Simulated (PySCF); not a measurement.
**CaCl (SMILES [Cl][Ca]) at 6 levels**

Aim: a comparison of 6 runs (UM06-2X/STO-3G, NEVPT2(3,3)/STO-3G, UCCSDT/STO-3G, UCISD/STO-3G, ROCCSD(T)/STO-3G, FCI/STO-3G) of CaCl. The job is set up through a Python script.

The results are computed with PySCF 2.14.0.

15 further runs of the same task are left out: 15 set aside as unsound or not needed.

### Step 1. The structure to begin with

The species is CaCl (2 atoms), meant as a doublet with charge 0. SMILES: `[Cl][Ca]`. The Cl1–Ca2 distance was set to 6.804 Å, away from the relaxed value.

### Step 2. The energy at UM06-2X/STO-3G (run 1)

File geometry.xyz:

```xyz
2

Cl     0.000000     0.000000    -4.406560
Ca     0.000000     0.000000     2.397140
```

File input.py:

```python
from pyscf import gto, dft

molecule = gto.M(
    atom='geometry.xyz',
    basis='sto-3g',
    charge=0,
    verbose=4,
    max_memory=1860,
    spin=1,
)

calc0 = dft.UKS(molecule, xc='m06-2x')
calc0.conv_tol = 1e-10
calc0.grids.level = 5
calc0.kernel()
if not calc0.converged:
    calc0 = calc0.newton().run(calc0.mo_coeff, calc0.mo_occ)

e_tot = calc0.e_tot
print('Final energy', e_tot)
```

Run with:

```sh
$ OMP_NUM_THREADS=1 python input.py
```

Output:

```text
PySCF version 2.14.0

[INPUT] num. atoms = 2
[INPUT] num. electrons = 37
[INPUT] charge = 0
[INPUT] spin (= nelec alpha-beta = 2S) = 1
[INPUT] symmetry False subgroup None
[INPUT] Mole.unit = angstrom
[INPUT] Symbol           X                Y                Z      unit          X                Y                Z       unit  Magmom
[INPUT]  1 Cl     0.000000000000   0.000000000000  -4.406560000000 AA    0.000000000000   0.000000000000  -8.327191551463 Bohr   0.0
[INPUT]  2 Ca     0.000000000000   0.000000000000   2.397140000000 AA    0.000000000000   0.000000000000   4.529938082240 Bohr   0.0

nuclear repulsion = 26.4444716423123
number of shells = 12
number of NR pGTOs = 66
number of NR cGTOs = 22
basis = sto-3g
ecp = {}

[... 39 lines left out ...]
WARN: HOMO -0.0604110544628248 >= LUMO -0.124148459866543
[... 5 lines left out ...]
WARN: HOMO -0.0526409379392586 >= LUMO -0.114545413659433
[... 5 lines left out ...]
WARN: HOMO -0.044691560111968 >= LUMO -0.104774839852589
[... 4 lines left out ...]
WARN: beta  nocc = 18  HOMO -0.0858535511397113 >= LUMO -0.0858535511396273
[... 1 line left out ...]
WARN: HOMO -0.0858529306210376 >= LUMO -0.0858535511396273
[... 42 lines left out ...]
converged SCF energy = -1125.88877379213  <S^2> = 0.75  2S+1 = 2
Final energy -1125.8887737921345
```

It took 4.8 s on 1 thread of Arm Neoverse V1, shared host; peak memory 0.2 GiB.

### Step 3. The energy at NEVPT2(3,3)/STO-3G (run 2)

File calc.py:

```python
import numpy
from pyscf import gto, scf, mp, mcscf, mrpt

mol = gto.Mole()
mol.atom = [
    ('Cl', (-0.000000, 0.000000, -4.406560)),
    ('Ca', (0.000000, -0.000000, 2.397140)),
]
mol.charge = 0
mol.spin = 1
mol.max_memory = 1860
mol.basis = 'sto-3g'
mol.verbose = 3
mol.build()

hf = scf.ROHF(mol)
hf.conv_tol = 1e-10
hf.kernel()
if not hf.converged:
    hf = hf.newton().run(hf.mo_coeff, hf.mo_occ)

pt = mp.MP2(scf.addons.convert_to_uhf(hf)).run()
noons, natorbs = mcscf.addons.make_natural_orbitals(pt)
print('natural occupations', numpy.round(noons[:40], 4))
cas = mcscf.CASSCF(hf, 3, 3)
cas.fix_spin_(ss=0.75)
cas.natorb = True
cas.kernel(natorbs)
e_pt2 = mrpt.NEVPT(cas).kernel()
etot = cas.e_tot + e_pt2
print('E(%s) = %.9f' % ('NEVPT2', etot))
```

Run with:

```sh
$ OMP_NUM_THREADS=1 python calc.py
```

Output:

```text
SCF not converged.
SCF energy = -1124.46746031338
converged SCF energy = -1124.53106339689
E(UMP2) = -1124.55104200386  E_corr = -0.019978606968697
E(SCS-UMP2) = -1124.55403876046  E_corr = -0.0229753635648989
natural occupations [2.     2.     2.     2.     2.     2.     2.     2.     2.     2.
 2.     2.     2.     2.     1.999  1.999  1.999  1.9559 1.     0.0157
 0.0157 0.0156]
CASSCF energy = -1124.54203919444
CASCI E = -1124.54203919444  E(CI) = -1.23995850137521  S^2 = 0.7500000
Sr    (-1)',   E = 0.00000000000000
Si    (+1)',   E = -0.00000087500221
Sijrs (0)  ,   E = -0.00192687481137
Sijr  (+1) ,   E = -0.00180139331345
Srsi  (-1) ,   E = -0.00000243496570
Srs   (-2) ,   E = -0.00660532074516
Sij   (+2) ,   E = -0.00038079449860
Sir   (0)' ,   E = -0.00000076600714
Nevpt2 Energy = -0.010718459343626
E(NEVPT2) = -1124.552757654
```

Wall time 1.1 s (1 thread of Arm Neoverse V1, shared host); peak memory 0.12 GiB.

Runs 3 to 5 aren't shown in full; the table further down has their settings and results.

### Step 4. A single-point energy at FCI/STO-3G (run 6)

File calc.py:

```python
from pyscf import gto, scf, mcscf

molecule = gto.Mole()
molecule.atom = '''
Cl     0.000000     0.000000    -4.406560
Ca     0.000000     0.000000     2.397140
'''
molecule.verbose = 3
molecule.charge = 0
molecule.basis = 'sto-3g'
molecule.spin = 1
molecule.max_memory = 1860
molecule.build()

mf = scf.ROHF(molecule)
mf.conv_tol = 1e-10
mf.kernel()
if not mf.converged:
    mf = mf.newton().run(mf.mo_coeff, mf.mo_occ)

cas = mcscf.CASCI(mf, mf.mo_coeff.shape[-1] - 10, (molecule.nelec[0] - 10, molecule.nelec[1] - 10))  # full CI above the frozen core
cas.fix_spin_(ss=0.75)
cas.kernel()
energy = cas.e_tot
print('E(%s) = %.9f' % ('FCI', energy))
```

Run with:

```sh
$ OMP_NUM_THREADS=1 python calc.py
```

Output:

```text
SCF not converged.
SCF energy = -1124.46746031338
converged SCF energy = -1124.53106339689
CASCI E = -1124.56399420127  E(CI) = -56.0474791242798  S^2 = 0.7500000
E(FCI) = -1124.563994201
```

It took 2.2 s on 1 thread of Arm Neoverse V1, shared host; peak memory 0.13 GiB.

### Step 5. The series

| run | level | integration grid | active selection | energy (Eh) | dipole moment (D) of the reference | ⟨S²⟩ | wall time |
| --- | --- | --- | --- | --- | --- | --- | --- |
| 1 | UM06-2X/STO-3G | 5 | – | -1125.888774 | 0.01 | 0.750 | 4.8 s |
| 2 | NEVPT2(3,3)/STO-3G | – | mp2 natural orbitals | -1124.552758 | 0.01 | – | 1.1 s |
| 3 | UCCSDT/STO-3G | – | – | -1124.563978 | 0.01 | 0.750 | 1.3 s |
| 4 | UCISD/STO-3G | – | – | -1124.563629 | 0.01 | 0.750 | 0.78 s |
| 5 | ROCCSD(T)/STO-3G | – | – | -1124.563977 | 0.01 | 0.750 | 1.1 s |
| 6 | FCI/STO-3G | – | – | -1124.563994 | 0.01 | – | 2.2 s |

### Step 6. What came out

```
                                           quantity           value
                                run 6: total energy  -1124.56399 Eh
        run 6: dipole moment (Hartree–Fock density)          0.01 D
run 6: correlation energy (10 core orbitals frozen)       -32.9 mEh
```

**Reading.** Against full CI in this basis: UCCSDT +0.0 mEh; UCISD +0.4 mEh; ROCCSD(T) +0.0 mEh. In runs 1, 2, 3, 4, 5, 6 the basis is minimal, so the values are rough. All runs together took 11 s, the longest 4.8 s.
